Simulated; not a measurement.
# Li3H8: one candidate of a structure search, part 2 of 3

The task: take a trial cell of Li3H8 to zero force and stress.

DFT PBE, scalar-relativistic, plane waves, PAW.

## 3. Coarse relaxation

input.yaml

```yaml
crystal:
  lattice:
    - [2.92558644, -4.77824408, 0.0]
    - [2.92558644, 4.77824408, 0.0]
    - [0.0, 0.0, 3.47991773]
  atoms:
    - { symbol: Li, position: [0.0, 0.0, 0.0] }
    - { symbol: Li, position: [0.676, 0.324, 0.0] }
    - { symbol: Li, position: [0.324, 0.676, 0.0] }
    - { symbol: H, position: [0.5, 0.5, 0.0] }
    - { symbol: H, position: [0.0, 0.0, 0.5] }
    - { symbol: H, position: [0.69800001, 0.30199999, 0.5] }
    - { symbol: H, position: [0.30199999, 0.69800001, 0.5] }
    - { symbol: H, position: [0.005, 0.30899999, 0.15000001] }
    - { symbol: H, position: [0.995, 0.69100001, 0.15000001] }
    - { symbol: H, position: [0.30899999, 0.005, 0.84999999] }
    - { symbol: H, position: [0.69100001, 0.995, 0.84999999] }
basis:
  ecutwfc: 420
kpoints:
  mp_grid: { grid: [4, 4, 6] }
hamiltonian:
  xc: pbe
scf:
  occupations: { method: gaussian, width: 0.1 }
  lower_state_search: "off"
output:
  forces: true
  stress: true
  eigenvalues: true
relax:
  adjacent_minimum: "off"
  f_tol: 0.04
  max_steps: 70
  cell: { stress_tol: 0.4 }
```

Run with:

```sh
$ dft run input.yaml --threads 1 --pin off --max-ram 2560MiB --backend cpu --events-out ev --progress --plain --runs-dir out
```

Log:

```text
Warning: RAYON_NUM_THREADS=1 ignored (pool sized by the plan → 1); use --threads N
Engine: dft, x86_64-unknown-linux-gnu
Pseudopotentials: kind: paw
Pseudopotential: Li, paw, valence charge 3, recommended cutoff 420 eV (normal), Li.paw
Pseudopotential: H, paw, valence charge 1, recommended cutoff 420 eV (normal), H.paw
Functional definition: PBE
  parameter kappa = 0.804
  parameter beta = 0.06672455060314922
  exchange = pbe_x(kappa = kappa, mu = beta*pi^2/3)
  correlation = pbe_c(beta = beta)
Crystal: 11 atoms, lattice volume = 97.293 Å³
Basis set: ecut = 420 eV, 1889 PW (Γ), exchange–correlation on 80×80×48 points (8 copies of the dense FFT grid, shifted against one another)
Bands: 20, of which v1, the nominal top of the filled ones, is band 9 counted from 1 (8 counted from 0)
Symmetry: 4 space group operations
Space group: C222 (ITA 21), of the structure as read, at distance tolerance 4.6e-5 Å
k-points: 28 of 96 (time reversal used)
Non-local potential: Li, projectors of the file, l = 0: 3, l = 1: 2, l = 2: 1
Non-local potential: H, projectors of the file, l = 0: 2, l = 1: 1
PAW form: soft (Blöchl's): semilocal exchange-correlation on the pseudo side does not see the compensation charge
PAW one-centre angular grid: Li, 110 points (default); XC on 64 Gauss nodes
PAW one-centre angular grid: H, 110 points (default); XC on 64 Gauss nodes
Initial density: superposition of atomic densities (neutral atoms: chi_scale 0, normalization atom), corrected by the library's trained network
Initial wavefunctions: pseudopotential atomic-orbital guess
Functional: x = pbe(κ = 0.804, μ = 0.2195149727645171), c = pbe(β = 0.06672455060314922)
SCF iter   1: F=—  HF=-733.021799 eV  |F-HF|=—  |Δ(HF+E_count)|=         —  Δρ=1.05e-2  dr2=1.58e-1  ethr=1.77e-3  ⟨swp⟩=5.4  Hψ=2696  notcnv=0  defer=40
preconditioner: auto → none  [metal: Δε(μ)=0.073 eV  Ē_g=9.986 eV  σ=0.100 eV  W_gap=0.39  n_scr=8 (ndim 8)  ℏωp=12.5 eV  f_vac=0.000  D(μ)=0.99/eV (n_scr^D=6)  sad-step TF]
SCF iter   2: F=—  HF=-733.006010 eV  |F-HF|=—  |Δ(HF+E_count)|=   1.58e-2  Δρ=7.23e-3  dr2=7.19e-2  ethr=9.32e-4  ⟨swp⟩=1.0  Hψ=784  notcnv=0  defer=59
SCF iter   3: F=—  HF=-732.992023 eV  |F-HF|=—  |Δ(HF+E_count)|=   1.40e-2  Δρ=7.41e-4  dr2=2.00e-4  ethr=4.23e-4  ⟨swp⟩=1.2  Hψ=441  notcnv=0  defer=59
SCF iter   4: F=—  HF=-732.992658 eV  |F-HF|=—  |Δ(HF+E_count)|=   6.35e-4  Δρ=1.56e-4  dr2=3.96e-5  ethr=1.18e-6  ⟨swp⟩=2.0  Hψ=613  notcnv=0  defer=59
SCF iter   5: F=—  HF=-732.992499 eV  |F-HF|=—  |Δ(HF+E_count)|=   1.59e-4  Δρ=4.07e-5  dr2=2.16e-6  ethr=2.33e-7  ⟨swp⟩=2.2  Hψ=582  notcnv=0  defer=59
SCF iter   6: F=-732.992499 eV  HF=-732.992499 eV  |F-HF|=1.86e-8  |Δ(HF+E_count)|=   4.66e-8  Δρ=8.13e-6  dr2=4.41e-8  ethr=5.88e-10  ⟨swp⟩=7.6  Hψ=2581  notcnv=0
SCF 1 converged in 6 iterations: F = -732.992499 eV  dr2 = 4.41e-8
relax step   1: F+E_penalty+E_count = -732.99249933 eV  Δ(F+E_penalty+E_count) = +0.000e0 eV  max|allowed force component| = 4.748e-1 eV/Å  Δτ_max = 0.0000 Å  P = -2.516 GPa  Ω = 97.293 Å³  (6 SCF iters, dr2 threshold 1.00e-7 eV, accepted)
Crystal: 11 atoms, lattice volume = 91.887 Å³
Basis set: ecut = 420 eV, 1789 PW (Γ), exchange–correlation on 80×80×48 points (8 copies of the dense FFT grid, shifted against one another)
Initial density: handed on by an earlier stage of this run
Initial wavefunctions: those handed on with the density
iter 1 solved again at ethr=1.26e-3 eV; its pass at ethr=3.10e-3 eV (dr2=2.15e-1 eV) is discarded
SCF iter   1: F=—  HF=-733.970039 eV  |F-HF|=—  |Δ(HF+E_count)|=         —  Δρ=1.32e-2  dr2=2.15e-1  ethr=1.26e-3  ⟨swp⟩=1.5  Hψ=3294  notcnv=0
preconditioner: auto → none  [insulator: Δε(μ)=0.246 eV  Ē_g=10.354 eV  σ=0.100 eV  W_gap=0.56  n_scr=8 (ndim 8)  ℏωp=12.8 eV  f_vac=0.000  D(μ)=1.83/eV (n_scr^D=8)  ε∞_Penn≈2.5]
SCF iter   2: F=—  HF=-733.930995 eV  |F-HF|=—  |Δ(HF+E_count)|=   3.90e-2  Δρ=5.23e-3  dr2=2.86e-2  ethr=1.26e-3  ⟨swp⟩=1.1  Hψ=562  notcnv=0
SCF iter   3: F=—  HF=-733.926504 eV  |F-HF|=—  |Δ(HF+E_count)|=   4.49e-3  Δρ=7.90e-4  dr2=4.96e-4  ethr=1.68e-4  ⟨swp⟩=1.2  Hψ=565  notcnv=0
SCF iter   4: F=—  HF=-733.926617 eV  |F-HF|=—  |Δ(HF+E_count)|=   1.13e-4  Δρ=2.60e-4  dr2=3.26e-5  ethr=2.92e-6  ⟨swp⟩=1.7  Hψ=687  notcnv=0  defer=1
SCF iter   5: F=—  HF=-733.926671 eV  |F-HF|=—  |Δ(HF+E_count)|=   5.36e-5  Δρ=4.10e-5  dr2=2.34e-6  ethr=1.92e-7  ⟨swp⟩=2.0  Hψ=700  notcnv=0  defer=1
SCF iter   6: F=-733.926671 eV  HF=-733.926671 eV  |F-HF|=7.59e-9  |Δ(HF+E_count)|=   4.37e-7  Δρ=6.94e-6  dr2=2.73e-8  ethr=6.47e-9  ⟨swp⟩=5.2  Hψ=2327  notcnv=0
SCF 2 converged in 6 iterations: F = -733.926671 eV  dr2 = 2.73e-8
relax step   2: F+E_penalty+E_count = -733.92667145 eV  Δ(F+E_penalty+E_count) = -9.342e-1 eV  max|allowed force component| = 8.644e-1 eV/Å  Δτ_max = 0.1949 Å  P = -1.976 GPa  Ω = 91.887 Å³  energy of the carried Pulay correction = +4.939e-3 eV  (6 SCF iters, dr2 threshold 1.10e-6 eV, accepted)
Crystal: 11 atoms, lattice volume = 88.413 Å³
Basis set: ecut = 420 eV, 1717 PW (Γ), exchange–correlation on 80×80×48 points (8 copies of the dense FFT grid, shifted against one another)
iter 1 solved again at ethr=2.21e-3 eV; its pass at ethr=3.10e-3 eV (dr2=3.76e-1 eV) is discarded
SCF iter   1: F=—  HF=-735.372550 eV  |F-HF|=—  |Δ(HF+E_count)|=         —  Δρ=1.76e-2  dr2=3.76e-1  ethr=2.21e-3  ⟨swp⟩=1.4  Hψ=3287  notcnv=0
preconditioner: auto → none  [metal: Δε(μ)=0.076 eV  Ē_g=10.773 eV  σ=0.100 eV  W_gap=0.39  n_scr=8 (ndim 8)  ℏωp=13.1 eV  f_vac=0.000  D(μ)=1.45/eV (n_scr^D=6)]
SCF iter   2: F=—  HF=-735.289965 eV  |F-HF|=—  |Δ(HF+E_count)|=   8.26e-2  Δρ=6.72e-3  dr2=4.37e-2  ethr=2.21e-3  ⟨swp⟩=1.2  Hψ=572  notcnv=0
SCF iter   3: F=—  HF=-735.280871 eV  |F-HF|=—  |Δ(HF+E_count)|=   9.09e-3  Δρ=1.01e-3  dr2=6.36e-4  ethr=2.57e-4  ⟨swp⟩=1.0  Hψ=624  notcnv=0
SCF iter   4: F=—  HF=-735.281069 eV  |F-HF|=—  |Δ(HF+E_count)|=   1.98e-4  Δρ=2.38e-4  dr2=2.46e-5  ethr=3.74e-6  ⟨swp⟩=1.8  Hψ=686  notcnv=0
SCF iter   5: F=—  HF=-735.281111 eV  |F-HF|=—  |Δ(HF+E_count)|=   4.23e-5  Δρ=4.32e-5  dr2=1.76e-6  ethr=1.45e-7  ⟨swp⟩=2.0  Hψ=615  notcnv=0
SCF iter   6: F=-735.281111 eV  HF=-735.281111 eV  |F-HF|=8.36e-9  |Δ(HF+E_count)|=   5.50e-7  Δρ=5.35e-6  dr2=1.33e-8  ethr=6.47e-9  ⟨swp⟩=6.6  Hψ=2589  notcnv=0
SCF 3 converged in 6 iterations: F = -735.281111 eV  dr2 = 1.33e-8
relax step   3: F+E_penalty+E_count = -735.28111132 eV  Δ(F+E_penalty+E_count) = -1.354e0 eV  max|allowed force component| = 1.743e0 eV/Å  Δτ_max = 0.1950 Å  P = -1.484 GPa  Ω = 88.413 Å³  energy of the carried Pulay correction = +8.266e-3 eV  (6 SCF iters, dr2 threshold 1.10e-6 eV, accepted)
[... from here on, the SCF cycles and remarks between the steps are left out ...]
relax step   4: F+E_penalty+E_count = -736.67707727 eV  Δ(F+E_penalty+E_count) = -1.396e0 eV  max|allowed force component| = 1.942e0 eV/Å  Δτ_max = 0.1975 Å  P = +0.030 GPa  Ω = 86.755 Å³  energy of the carried Pulay correction = +9.897e-3 eV  (6 SCF iters, dr2 threshold 1.10e-6 eV, accepted)
relax step   5: F+E_penalty+E_count = -737.79287794 eV  Δ(F+E_penalty+E_count) = -1.116e0 eV  max|allowed force component| = 1.063e0 eV/Å  Δτ_max = 0.1977 Å  P = +2.928 GPa  Ω = 86.508 Å³  energy of the carried Pulay correction = +1.014e-2 eV  (6 SCF iters, dr2 threshold 1.10e-6 eV, accepted)
relax step   6: F+E_penalty+E_count = -738.43638663 eV  Δ(F+E_penalty+E_count) = -6.435e-1 eV  max|allowed force component| = 3.807e-1 eV/Å  Δτ_max = 0.1706 Å  P = +3.129 GPa  Ω = 91.453 Å³  energy of the carried Pulay correction = +5.348e-3 eV  (6 SCF iters, dr2 threshold 1.10e-6 eV, accepted)
relax step   7: F+E_penalty+E_count = -738.70024544 eV  Δ(F+E_penalty+E_count) = -2.639e-1 eV  max|allowed force component| = 2.113e-1 eV/Å  Δτ_max = 0.1000 Å  P = +0.571 GPa  Ω = 95.906 Å³  energy of the carried Pulay correction = +1.241e-3 eV  (6 SCF iters, dr2 threshold 1.10e-6 eV, accepted)
relax step   8: F+E_penalty+E_count = -738.83622589 eV  Δ(F+E_penalty+E_count) = -1.360e-1 eV  max|allowed force component| = 7.083e-2 eV/Å  Δτ_max = 0.0741 Å  P = +0.570 GPa  Ω = 97.012 Å³  energy of the carried Pulay correction = +2.495e-4 eV  (6 SCF iters, dr2 threshold 1.10e-6 eV, accepted)
relax step   9: F+E_penalty+E_count = -738.90888934 eV  Δ(F+E_penalty+E_count) = -7.266e-2 eV  max|allowed force component| = 1.126e-1 eV/Å  Δτ_max = 0.0594 Å  P = -0.111 GPa  Ω = 97.701 Å³  energy of the carried Pulay correction = -3.618e-4 eV  (5 SCF iters, dr2 threshold 1.10e-6 eV, accepted)
relax step  10: F+E_penalty+E_count = -738.97160019 eV  Δ(F+E_penalty+E_count) = -6.271e-2 eV  max|allowed force component| = 1.456e-1 eV/Å  Δτ_max = 0.1623 Å  P = -0.972 GPa  Ω = 97.137 Å³  energy of the carried Pulay correction = +1.380e-4 eV  (6 SCF iters, dr2 threshold 1.10e-6 eV, accepted)
relax step  11: F+E_penalty+E_count = -739.00735866 eV  Δ(F+E_penalty+E_count) = -3.576e-2 eV  max|allowed force component| = 1.544e-1 eV/Å  Δτ_max = 0.0497 Å  P = -0.859 GPa  Ω = 94.792 Å³  energy of the carried Pulay correction = +2.250e-3 eV  (6 SCF iters, dr2 threshold 1.10e-6 eV, accepted)
relax step  12: F+E_penalty+E_count = -739.09117971 eV  Δ(F+E_penalty+E_count) = -8.382e-2 eV  max|allowed force component| = 2.770e-1 eV/Å  Δτ_max = 0.1689 Å  P = +0.020 GPa  Ω = 89.833 Å³  energy of the carried Pulay correction = +6.891e-3 eV  (6 SCF iters, dr2 threshold 1.10e-6 eV, accepted)
relax step  13: F+E_penalty+E_count = -739.17054921 eV  Δ(F+E_penalty+E_count) = -7.937e-2 eV  max|allowed force component| = 1.707e-1 eV/Å  Δτ_max = 0.1964 Å  P = -0.015 GPa  Ω = 86.632 Å³  energy of the carried Pulay correction = +1.002e-2 eV  (7 SCF iters, dr2 threshold 1.10e-6 eV, accepted)
relax step  14: F+E_penalty+E_count = -739.16942790 eV  Δ(F+E_penalty+E_count) = +1.121e-3 eV  max|allowed force component| = 1.443e-1 eV/Å  Δτ_max = 0.0238 Å  P = -0.377 GPa  Ω = 85.178 Å³  energy of the carried Pulay correction = +1.148e-2 eV  (6 SCF iters, dr2 threshold 1.10e-6 eV, rejected (line search))
relax step  15: F+E_penalty+E_count = -739.17767625 eV  Δ(F+E_penalty+E_count) = -7.127e-3 eV  max|allowed force component| = 6.731e-2 eV/Å  Δτ_max = 0.0396 Å  P = -0.074 GPa  Ω = 85.905 Å³  energy of the carried Pulay correction = +1.075e-2 eV  (8 SCF iters, accepted)
relax step  16: F+E_penalty+E_count = -739.18289828 eV  Δ(F+E_penalty+E_count) = -5.222e-3 eV  max|allowed force component| = 4.547e-3 eV/Å  Δτ_max = 0.0384 Å  P = +0.114 GPa  Ω = 84.908 Å³  energy of the carried Pulay correction = +1.175e-2 eV  (6 SCF iters, dr2 threshold 2.83e-7 eV, accepted)
relax step  17: F+E_penalty+E_count = -739.22192554 eV  Δ(F+E_penalty+E_count) = -3.903e-2 eV  max|allowed force component| = 9.336e-3 eV/Å  Δτ_max = 0.0000 Å  P = +0.374 GPa  Ω = 84.908 Å³  stress off target by 7.77e-1 GPa  SCF on the basis re-selected at this cell (its energy is not comparable with the rows above)  (5 SCF iters)
relax step  18: F+E_penalty+E_count = -739.22405923 eV  Δ(F+E_penalty+E_count) = -2.134e-3 eV  max|allowed force component| = 3.124e-3 eV/Å  Δτ_max = 0.0082 Å  P = +0.161 GPa  Ω = 85.597 Å³  energy of the carried Pulay correction = -7.323e-4 eV  (5 SCF iters, dr2 threshold 1.10e-6 eV, accepted)
relax step  19: F+E_penalty+E_count = -739.22361684 eV  Δ(F+E_penalty+E_count) = +4.424e-4 eV  max|allowed force component| = 1.659e-2 eV/Å  Δτ_max = 0.0200 Å  P = +0.160 GPa  Ω = 85.597 Å³  energy of the carried Pulay correction = -7.323e-4 eV  (5 SCF iters, rejected (line search))
relax step  20: F+E_penalty+E_count = -739.22405929 eV  Δ(F+E_penalty+E_count) = -6.153e-8 eV  max|allowed force component| = 3.175e-3 eV/Å  Δτ_max = 0.0000 Å  P = +0.162 GPa  Ω = 85.597 Å³  energy of the carried Pulay correction = -7.323e-4 eV  (3 SCF iters, accepted)
Basis set: ecut = 420 eV, 1673 PW (Γ), exchange–correlation on 90×90×54 points (8 copies of the dense FFT grid, shifted against one another)
iter 1 solved again at ethr=1.39e-8 eV; its pass at ethr=3.10e-3 eV (dr2=2.36e-6 eV) is discarded
SCF iter   1: F=—  HF=-739.224308 eV  |F-HF|=—  |Δ(HF+E_count)|=         —  Δρ=1.36e-4  dr2=4.67e-7  ethr=1.39e-8  ⟨swp⟩=3.3  Hψ=4044  notcnv=0
preconditioner: auto → Kerker (q_TF=auto, 2.084 Å⁻¹)  [metal: Δε(μ)=0.066 eV  Ē_g=11.730 eV  σ=0.100 eV  W_gap=0.35  n_scr=12 (ndim 8)  ℏωp=13.3 eV  f_vac=0.008  D(μ)=1.91/eV (n_scr^D=12)]
SCF iter   2: F=—  HF=-739.224706 eV  |F-HF|=—  |Δ(HF+E_count)|=   3.99e-4  Δρ=6.89e-5  dr2=1.14e-7  ethr=2.74e-9  ⟨swp⟩=2.0  Hψ=795  notcnv=0
SCF iter   3: F=—  HF=-739.224827 eV  |F-HF|=—  |Δ(HF+E_count)|=   1.21e-4  Δρ=3.08e-6  dr2=4.10e-9  ethr=4.14e-11  ⟨swp⟩=3.7  Hψ=2012  notcnv=0
SCF iter   4: F=-739.224827 eV  HF=-739.224827 eV  |F-HF|=3.45e-9  |Δ(HF+E_count)|=   1.50e-7  Δρ=7.36e-7  dr2=5.94e-10  ethr=2.41e-11  ⟨swp⟩=2.0  Hψ=1491  notcnv=0
SCF 21 converged in 4 iterations: F = -739.224827 eV  dr2 = 5.94e-10
relax step  21: F+E_penalty+E_count = -739.22482729 eV  Δ(F+E_penalty+E_count) = -7.680e-4 eV  max|allowed force component| = 3.003e-3 eV/Å  Δτ_max = 0.0000 Å  P = +0.169 GPa  Ω = 85.597 Å³  stress off target by 3.43e-1 GPa  SCF on the basis re-selected at this cell (its energy is not comparable with the rows above)  (4 SCF iters)
basis re-selected at this cell: Δ(F+E_penalty+E_count) = -7.680e-4 eV, ΔP = +0.007 GPa vs the last step (what re-selecting the basis moved, of the pressure what is left beyond the Pulay correction that the steps carried, after the strain that the cell walked since its last selection, with what the two solves' SCF thresholds leave and, on support functions, any second-order correction that the steps lacked; it is no measure of the basis error at this ecutwfc). The dense FFT grid was sized anew with the basis: this SCF ran on 45×45×27 points, the steps before it on 45×45×25, so part of this shift can come from that change (see relax.cell in the input reference). This SCF's stress stands 3.43e-1 GPa from its target on what of the cell is left free (relax.cell.stress_tol is 4.00e-1 GPa) and its largest allowed force component is 3.00e-3 eV/Å (relax.f_tol is 4.00e-2 eV/Å): within both
SCF converged after 4 iterations
Free energy (F): -739.224827 eV
Harris-Foulkes:  -739.224827 eV  (|F-HF|=3.45e-9)
Internal energy: -739.215292 eV  (E = F + TS)
E sigma→0 (E₀):  -739.220060 eV
Entropy (-TS):   -0.009535 eV (-0.867 meV/atom)
Fermi energy:    0.436046 eV
--- Per-component energies (eV) ---
  E_band       = -315.094645
  E_kinetic    = 172.297713
  E_local      = -504.746551  (includes V_loc(G=0)·N_el)
  E_nonlocal   = -88.193337
  E_hartree    = 141.022108
  E_xc         = -103.485461
  E_vxc        = -133.607185  (∫ρ·V_xc dr)
  E_paw        = -66.855111  (= ΣΔE_a)
  E_vpaw       = -42.880797  (= ΣTr[D̂ρ^β])
  E_aug_tail   = -0.008888  (compensation charges beyond the density's cutoff)
  E_ewald      = -289.245765
  E_smearing   = -0.009535  (= −TS)
  E_closure    = 0.000000  (closes the sum)
  Σ components = -739.224827   (vs F -739.224827, Δ=0.00e0)
--- Forces (eV/Å), atoms counted from 1 ---
  atom   1  Li     0.00000000     0.00000000     0.00000000
  atom   2  Li     0.00000000    -0.00193205     0.00000000
  atom   3  Li     0.00000000     0.00193205    -0.00000000
  atom   4  H      0.00000000     0.00000000     0.00000000
  atom   5  H      0.00000000     0.00000000     0.00000000
  atom   6  H      0.00000000    -0.00278155     0.00000000
  atom   7  H      0.00000000     0.00278155     0.00000000
  atom   8  H     -0.00000992    -0.00157258    -0.00300314
  atom   9  H      0.00000992     0.00157258    -0.00300314
  atom  10  H     -0.00000992     0.00157258     0.00300314
  atom  11  H      0.00000992    -0.00157258     0.00300314
  max |Σ_I F_I| component: 2.17e-19 eV/Å
--- Stress (GPa, compression-positive) ---
        0.064891       0.000000       0.000000
        0.000000       0.342698       0.000000
        0.000000       0.000000       0.098533
  P = ⅓ Tr σ = 0.1687 GPa (1.687 kbar)
--- Band table (eV; the first three rows and the last of 28) ---
  k-point 0: bands = ["-45.8002", "-45.7891", "-44.3141", "-9.5278", "-6.5223", "-3.2269", "-0.5040", "1.2018", "2.7134", "3.0920", "3.2477", "4.2958", "5.6017", "6.8567", "8.0284", "8.5680", "10.2565", "10.2817", "10.7197", "12.5082"]
  k-point 1: bands = ["-45.8001", "-45.7890", "-44.3139", "-9.2922", "-6.2867", "-3.0431", "-2.2019", "0.8101", "0.9347", "3.8164", "4.5611", "5.1767", "5.8222", "7.5965", "8.1734", "9.5320", "9.5558", "10.0054", "11.4620", "11.9944"]
  k-point 2: bands = ["-45.7998", "-45.7887", "-44.3135", "-8.6569", "-5.6600", "-4.3359", "-2.4763", "-1.1361", "-0.2409", "4.4088", "5.2998", "6.3843", "7.1470", "7.2086", "8.7662", "9.3903", "9.5623", "11.3330", "11.7583", "11.8326"]
  k-point 27: bands = ["-45.7989", "-45.7894", "-44.3133", "-8.0796", "-5.3658", "-5.3320", "-2.9208", "-0.9499", "-0.8136", "5.2407", "5.4299", "5.8452", "7.6654", "8.0184", "8.6818", "9.5473", "9.5592", "9.6268", "11.4808", "12.4724"]
--- Relaxed structure (19 steps of the walk, 17 accepted, 2 SCFs on fresh bases) ---
  F+E_penalty+E_count = -739.22482729 eV   max|allowed force component| = 3.003e-3 eV/Å   (the final SCF, on the basis selected at the relaxed cell)
  cell:  # Å, volume = 85.5975 Å³
    - [1.952544939892473, -5.858248579177647, 0.0]
    - [1.952544939892473, 5.858248579177647, 0.0]
    - [0.0, 0.0, 3.741641188530344]
  atoms:
    - { symbol: Li, position: [-3.5973857006719094e-19, 3.63118573434819e-20, -2.2658888286377642e-20] }
    - { symbol: Li, position: [0.6557619696705821, 0.34423803032941797, -2.265888828637786e-20] }
    - { symbol: Li, position: [0.34423803032941797, 0.6557619696705821, -2.2658888286377197e-20] }
    - { symbol: H, position: [0.5, 0.5, -2.2658888286377642e-20] }
    - { symbol: H, position: [-3.5973857006719094e-19, 3.63118573434819e-20, 0.5] }
    - { symbol: H, position: [0.8000935261562423, 0.19990647384375765, 0.5] }
    - { symbol: H, position: [0.19990647384375765, 0.8000935261562423, 0.5] }
    - { symbol: H, position: [-0.19675340712790168, 0.1967574616247369, 0.23147447514856254] }
    - { symbol: H, position: [1.1967534071279016, 0.8032425383752632, 0.2314744751485625] }
    - { symbol: H, position: [0.1967574616247369, -0.19675340712790168, 0.7685255248514373] }
    - { symbol: H, position: [0.8032425383752632, 1.1967534071279016, 0.7685255248514373] }
```

Wall time 3.4 min (1 thread of Intel Xeon at 2.50GHz (Skylake/Cascade Lake), shared host); peak memory 0.36 GiB.

Step by step:

| step | E - E(step 1) (eV/cell) | largest force component (eV/Å) | pressure (GPa) | volume (Å³) |
| --- | --- | --- | --- | --- |
| 1 | 0.0000 | 0.4748 | -2.52 | 97.29 |
| 2 | -0.9342 | 0.8644 | -1.98 | 91.89 |
| 3 | -2.2886 | 1.7429 | -1.48 | 88.41 |
| 4 | -3.6846 | 1.9418 | 0.03 | 86.76 |
| 5 | -4.8004 | 1.0625 | 2.93 | 86.51 |
| 6 | -5.4439 | 0.3807 | 3.13 | 91.45 |
| 7 | -5.7077 | 0.2113 | 0.57 | 95.91 |
| 8 | -5.8437 | 0.0708 | 0.57 | 97.01 |
| 9 | -5.9164 | 0.1126 | -0.11 | 97.70 |
| 10 | -5.9791 | 0.1456 | -0.97 | 97.14 |
| 11 | -6.0149 | 0.1544 | -0.86 | 94.79 |
| 12 | -6.0987 | 0.2770 | 0.02 | 89.83 |
| 13 | -6.1781 | 0.1707 | -0.02 | 86.63 |
| 14 | -6.1769 | 0.1443 | -0.38 | 85.18 |
| 15 | -6.1852 | 0.0673 | -0.07 | 85.90 |
| 16 | -6.1904 | 0.0045 | 0.11 | 84.91 |
| 17 | -6.2294 | 0.0093 | 0.37 | 84.91 |
| 18 | -6.2316 | 0.0031 | 0.16 | 85.60 |
| 19 | -6.2311 | 0.0166 | 0.16 | 85.60 |
| 20 | -6.2316 | 0.0032 | 0.16 | 85.60 |
| 21 | -6.2323 | 0.0030 | 0.17 | 85.60 |

Step 1 is the start. Steps 17, 21 each repeat the geometry before them on a plane-wave basis chosen anew, so the energy can jump there without any move. Steps 14, 19 were tried and not accepted.

Lengths and angles in the start's conventional setting:

|  | before | after | change |
| --- | --- | --- | --- |
| a (Å) | 5.851 | 3.905 | -33.3 % |
| b (Å) | 9.556 | 11.716 | +22.6 % |
| c (Å) | 3.480 | 3.742 | +7.5 % |
| volume (Å³/atom) | 8.84 | 7.78 | -12.0 % |
| shortest distance (Å) | 1.682 | 1.005 | -40.2 % |
| space group (0.01 Å) | C222 | Cmmm | changed |

[end of part 2 of 3]
